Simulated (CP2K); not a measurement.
**CuN2H4 (Cu(NH2)2) at IPEA1-xTB**

Aim: the energy difference between two shapes of CuN2H4 (Cu(NH2)2) at IPEA1-xTB, from 2 runs. 

The results are computed with CP2K 2026.2.

## Step 1: The system as given

CuN2H4: 7 atoms, total charge 0, spin state doublet. As SMILES, `[NH2][Cu][NH2]`. Geometry: a GFN2-xTB relaxation, a rough one for these elements and not checked as a minimum. This is one conformer, not always the lowest.

Bond lengths: Cu1–N2 1.753 Å, Cu1–N5 1.753 Å, N2–H3 1.010 Å, N2–H4 1.010 Å, N5–H6 1.010 Å, N5–H7 1.010 Å. Angles: N2–Cu1–N5 180.0°, Cu1–N2–H3 125.4°, Cu1–N2–H4 125.8°, Cu1–N5–H6 125.3°, Cu1–N5–H7 125.7°, H3–N2–H4 108.9°, H6–N5–H7 108.9°.

## Step 2: Energy and forces at IPEA1-xTB

Input file mol.inp:

```
&GLOBAL
    PROJECT mol
    RUN_TYPE ENERGY_FORCE
    PRINT_LEVEL MEDIUM
&END

&FORCE_EVAL
    METHOD QS
    &DFT
        MULTIPLICITY 2
        LSD T
        &QS
            METHOD XTB
            EPS_DEFAULT 1.0E-10
            &XTB
                GFN_TYPE TBLITE
                &TBLITE
                    METHOD IPEA1
                &END
                CHECK_ATOMIC_CHARGES F
            &END
        &END
        &POISSON
            PERIODIC NONE
            POISSON_SOLVER ANALYTIC
        &END
        &SCF
            SCF_GUESS ATOMIC
            EPS_SCF 1.0E-06
            MAX_SCF 150
            ADDED_MOS 8
            &DIAGONALIZATION
                ALGORITHM STANDARD
            &END
            &MIXING
                METHOD DIRECT_P_MIXING
                ALPHA 0.4
            &END
            &SMEAR ON
                METHOD FERMI_DIRAC
                ELECTRONIC_TEMPERATURE [K] 300
            &END
        &END
        &PRINT
            &MOMENTS
                PERIODIC F
                REFERENCE COM
                MAX_MOMENT 1
            &END
            &MO ON
                ENERGIES T
                OCCUPATION_NUMBERS T
                NDIGITS 6
                &EACH
                    QS_SCF 0
                &END
                ADD_LAST NUMERIC
            &END
            &HIRSHFELD OFF
            &END
        &END
    &END
    &SUBSYS
        &CELL
            ABC 9.3 9.1 12.7
            PERIODIC NONE
        &END
        &COORD
            SCALED T
            Cu   0.50007957   0.49983132   0.50019252
            N    0.50072796   0.49711044   0.63824291
            H    0.56861183   0.55458846   0.68467283
            H    0.43267097   0.43930495   0.68427756
            N    0.49940215   0.50251044   0.36214764
            H    0.56770645   0.56069505   0.31655394
            H    0.43138817   0.44589505   0.31532717
        &END
    &END
    &PRINT
        &FORCES ON
        &END
    &END
&END
```

Started as:

```sh
$ OMP_NUM_THREADS=1 cp2k.psmp -i mol.inp -o mol.out
```

Output:

```text
CP2K| version string:                                       CP2K version 2026.2
[...]
 GLOBAL| Method name                                                        CP2K
[...]
 GLOBAL| Run type                                                   ENERGY_FORCE
[...]
                             - Atoms:                                          7
[...]
                             - Spherical basis functions:                     27
[...]
 Number of electrons:                                                         13
[...]
  *** SCF run converged in    27 steps ***
[...]
  Fermi energy:                                                -0.31813549775752
[...]
 TB_DIPOLE| Moment [Debye]          0.00053750       0.00663963       0.00006992
 TB_DIPOLE| Derivative [a.u.]       0.00000000       0.00000000       0.00000000
[...]
 ENERGY| Total FORCE_EVAL ( QS ) energy [hartree]            -14.318516936692014
 FORCES| Atomic forces [hartree/bohr]
 FORCES|   Atom     x               y               z               |f|
 FORCES|      1 -1.18009778E-04 -2.97438589E-04  4.43950735E-05   3.23058732E-04
 FORCES|      2  1.03497369E-05  5.71605907E-04 -5.86114908E-03   5.88896501E-03
 FORCES|      3  1.04410998E-03  4.85849584E-04  1.47455948E-02   1.47904964E-02
 FORCES|      4 -9.86789490E-04 -1.15243639E-03  1.47994161E-02   1.48769815E-02
 FORCES|      5  9.66516201E-05 -1.00627852E-04  6.08684159E-03   6.08844052E-03
 FORCES|      6  1.07198804E-03  1.17315016E-03 -1.49713354E-02   1.50554417E-02
 FORCES|      7 -1.11830011E-03 -6.80102817E-04 -1.48437631E-02   1.49013569E-02
 FORCES| Sum     3.75133952E-17 -3.85975973E-17  1.07552856E-16
 FORCES| Total atomic force                                       1.20269057E-16
[...]
```

It took 0.48 s on 1 thread of Arm Neoverse N1, shared host; peak memory 0.14 GiB.

## Step 3: The distorted shape

Input file job.inp:

```
&GLOBAL
   PROJECT job
   RUN_TYPE ENERGY_FORCE
   PRINT_LEVEL MEDIUM
&END GLOBAL

&FORCE_EVAL
   METHOD QUICKSTEP
   &DFT
      MULTIPLICITY 2
      UKS T
      &QS
         METHOD XTB
         EPS_DEFAULT 1.0E-10
         &XTB
            GFN_TYPE TBLITE
            &TBLITE
               METHOD IPEA1
            &END TBLITE
            CHECK_ATOMIC_CHARGES F
         &END XTB
      &END QS
      # no periodic images
      &POISSON
         PERIODIC NONE
         POISSON_SOLVER ANALYTIC
      &END POISSON
      # self-consistent field
      &SCF
         SCF_GUESS ATOMIC
         EPS_SCF 1.0E-06
         MAX_SCF 150
         ADDED_MOS 8
         &DIAGONALIZATION
            ALGORITHM STANDARD
         &END DIAGONALIZATION
         &MIXING
            METHOD DIRECT_P_MIXING
            ALPHA 0.4
         &END MIXING
         &SMEAR ON
            METHOD FERMI_DIRAC
            ELECTRONIC_TEMPERATURE [K] 300
         &END SMEAR
      &END SCF
      # extra output
      &PRINT
         &MOMENTS
            PERIODIC F
            REFERENCE COM
            MAX_MOMENT 1
         &END MOMENTS
         &MO ON
            ENERGIES T
            OCCUPATION_NUMBERS T
            NDIGITS 6
            &EACH
               QS_SCF 0
            &END EACH
            ADD_LAST NUMERIC
         &END MO
         &HIRSHFELD OFF
         &END HIRSHFELD
      &END PRINT
   &END DFT
   &SUBSYS
      # box in angstrom
      &CELL
         ABC 9.3 9.3 12.7
         PERIODIC NONE
      &END CELL
      &COORD
         SCALED T
         Cu   0.49509973   0.49216263   0.49614524
         N    0.50710747   0.48247565   0.64081067
         H    0.56230306   0.56723253   0.68556500
         H    0.42862274   0.43276747   0.68399256
         N    0.49623231   0.48623758   0.35990500
         H    0.57137726   0.53751285   0.31443500
         H    0.43287414   0.44383167   0.32491539
      &END COORD
   &END SUBSYS
   # extra output
   &PRINT
      &FORCES ON
      &END FORCES
   &END PRINT
&END FORCE_EVAL
```

Started as:

```sh
$ OMP_NUM_THREADS=1 cp2k.psmp job.inp > job.out
```

Output:

```text
CP2K| version string:                                       CP2K version 2026.2
[...]
 GLOBAL| Method name                                                        CP2K
[...]
 GLOBAL| Run type                                                   ENERGY_FORCE
[...]
                             - Atoms:                                          7
[...]
                             - Spherical basis functions:                     27
[...]
 Number of electrons:                                                         13
[...]
  *** SCF run converged in    27 steps ***
[...]
  Fermi energy:                                                -0.32599810616309
[...]
 TB_DIPOLE| Moment [Debye]         -0.19303950       0.29094503      -0.15501463
 TB_DIPOLE| Derivative [a.u.]       0.00000000       0.00000000       0.00000000
[...]
 ENERGY| Total FORCE_EVAL ( QS ) energy [hartree]            -14.253108095070692
 FORCES| Atomic forces [hartree/bohr]
 FORCES|   Atom     x               y               z               |f|
 FORCES|      1  1.21283914E-02 -8.65953323E-03  4.35907897E-02   4.60678016E-02
 FORCES|      2  1.15693174E-02  5.46041066E-02  1.83136631E-03   5.58463201E-02
 FORCES|      3 -3.34682391E-02 -5.60357083E-02 -1.86152451E-02   6.78723138E-02
 FORCES|      4  1.46175009E-02  8.11558566E-03  1.26968074E-02   2.09938797E-02
 FORCES|      5  2.56566812E-01  1.83084319E-01  1.84632393E-01   3.65288266E-01
 FORCES|      6 -8.92554117E-03 -7.52350521E-03 -8.55387238E-03   1.44719435E-02
 FORCES|      7 -2.52488242E-01 -1.73585265E-01 -2.15582239E-01   3.74643641E-01
 FORCES| Sum     1.11022302E-16  2.77555756E-17 -8.32667268E-17
 FORCES| Total atomic force                                       1.41526222E-16
[...]
```

It took 0.48 s on 1 thread of Arm Neoverse N1, shared host; peak memory 0.14 GiB.

## Step 4: Outcome

Level: IPEA1-xTB.

```
                                                  quantity         value
                                 first shape: total energy  -14.31852 Eh
    first shape: dipole moment (from atomic charges alone)        0.01 D
           first shape: HOMO energy (highest over α and β)      -8.82 eV
            first shape: LUMO energy (lowest over α and β)      -8.49 eV
                     first shape: largest force on an atom    0.774 eV/Å
                             distorted shape: total energy  -14.25311 Eh
distorted shape: dipole moment (from atomic charges alone)        0.38 D
       distorted shape: HOMO energy (highest over α and β)      -9.03 eV
        distorted shape: LUMO energy (lowest over α and β)      -8.71 eV
                 distorted shape: largest force on an atom   19.265 eV/Å
                    energy change with the atoms displaced      1.780 eV
```

What this shows: With the atoms displaced the energy rises by 1.78 eV (41 kcal/mol). The first shape isn't relaxed at this level, so the change isn't measured from a minimum. The largest force (first shape) is 0.77 eV/Å: the shape isn't a stationary point for this species at this level. The dipole (distorted shape) comes from point charges on the atoms alone, without atomic dipoles, so it is partial.
